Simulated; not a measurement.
# Hf4N4F: the cost of one run

Program: an electronic-structure code. Level of theory: DFT PBEsol, scalar-relativistic, plane waves, PAW. These are calculated values, not measurements.

9 further runs of the same task are left out: 6 that didn't finish, 3 set aside as unsound or not needed. Runs told in other sessions of the task aren't counted.

## Step 1: The starting structure

It takes space group P4mm (No. 99, tetragonal). Conventional cell: a = 3.183 Å, b = 3.183 Å, c = 23.752 Å, α = 90.00°, β = 90.00°, γ = 90.00°. Around Hf (site symmetry 4mm) lie 5 N at 2.25 Å. N (site symmetry 4mm) has 5 Hf at 2.25 Å in its first shell of neighbours. Hf (site symmetry 4mm) is surrounded by 6 N at 2.25 to 2.28 Å. N (site symmetry 4mm) is surrounded by 6 Hf at 2.25 Å. Hf (site symmetry 4mm) has 6 N at 2.25 to 2.32 Å in its first shell of neighbours. Around N (site symmetry 4mm) lie 6 Hf at 2.14 to 2.28 Å. Hf (site symmetry 4mm) is surrounded by 5 N at 2.14 to 2.26 Å. N (site symmetry 4mm) has 5 Hf at 2.26 to 2.32 Å in its first shell of neighbours.

As a file:

```cif
data_structure
_symmetry_space_group_name_H-M 'P4mm'
_symmetry_Int_Tables_number 99
_cell_length_a 3.1831
_cell_length_b 3.1831
_cell_length_c 23.7523
_cell_angle_alpha 90.000
_cell_angle_beta 90.000
_cell_angle_gamma 90.000
_cell_volume 240.66
loop_
_atom_site_label
_atom_site_type_symbol
_atom_site_symmetry_multiplicity
_atom_site_Wyckoff_symbol
_atom_site_fract_x
_atom_site_fract_y
_atom_site_fract_z
_atom_site_occupancy
Hf1 Hf 1 b 0.50000 0.50000 0.35786 1
N1 N 1 a 0.00000 0.00000 0.35786 1
Hf2 Hf 1 a 0.00000 0.00000 0.45262 1
N2 N 1 b 0.50000 0.50000 0.45262 1
Hf3 Hf 1 b 0.50000 0.50000 0.54722 1
N3 N 1 a 0.00000 0.00000 0.54840 1
Hf4 Hf 1 a 0.00000 0.00000 0.63835 1
N4 N 1 b 0.50000 0.50000 0.64509 1
```

Planes are indexed in the bulk's conventional cell (Fm-3m (No. 225)), a = 4.502 Å, b = 4.502 Å, c = 4.502 Å, α = 90.00°, β = 90.00°, γ = 90.00°.

This (100) slab, 6.8 Å thick as cut, with 17 Å of vacuum; its outer planes are HfN (top) and HfN (bottom), was relaxed beforehand with its lower half held: -63918.6557 eV, work function 2.42 eV (top face), 2.99 eV (bottom face), dipole along +c 0.032 e·Å per cell.

## Step 2: Place (0.00, 0.00)

The slab is now rigid. F is held over places of the 1×1 surface cell, counted from the highest atom, and only its height relaxes; places alike by symmetry are run once.

The input, input.yaml:

```yaml
crystal:
  lattice:
    - [3.1830776025, 0.0, 0.0]
    - [0.0, 3.1830776025, 0.0]
    - [0.0, 0.0, 25.7523272733]
  atoms:
    - { symbol: Hf, position: [0.5, 0.5, 0.330067256] }
    - { symbol: "N", position: [0.0, 0.0, 0.330067256] }
    - { symbol: Hf, position: [0.0, 0.0, 0.4174681241] }
    - { symbol: "N", position: [0.5, 0.5, 0.4174681241] }
    - { symbol: Hf, position: [0.5, 0.5, 0.5047187382] }
    - { symbol: "N", position: [0.0, 0.0, 0.5058135832] }
    - { symbol: Hf, position: [0.0, 0.0, 0.5887746983] }
    - { symbol: "N", position: [0.5, 0.5, 0.5949915594] }
    - { symbol: F, position: [0.5, 0.5, 0.644695805] }
basis:
  ecutwfc: 420
kpoints:
  mp_grid: { grid: [9, 9, 1] }
hamiltonian:
  xc: pbesol
scf:
  occupations: { method: gaussian, width: 0.1 }
output:
  forces: true
  eigenvalues: true
  write_density: true
  write_potential: true
  elf: true
  volumetric_format: npy
relax:
  adjacent_minimum: "off"
  f_tol: 0.02
  max_steps: 25
  constraints: [{ sites: [0, 1, 2, 3, 4, 5, 6, 7] }, { site: 8, fix: xy }]
efield:
  axis: 3
  dipole_correction: true
  ramp_width: 0.04
```

Launch:

```
$ dft run input.yaml --threads 2 --pin off --max-ram 5120MiB --backend cpu --events-out ev --progress --plain --runs-dir out
```

**Question.** How long does this run take on 2 threads of Arm Neoverse V2, shared host, and how much memory does it need?

About 2.4 min, with a peak of 0.67 GiB.
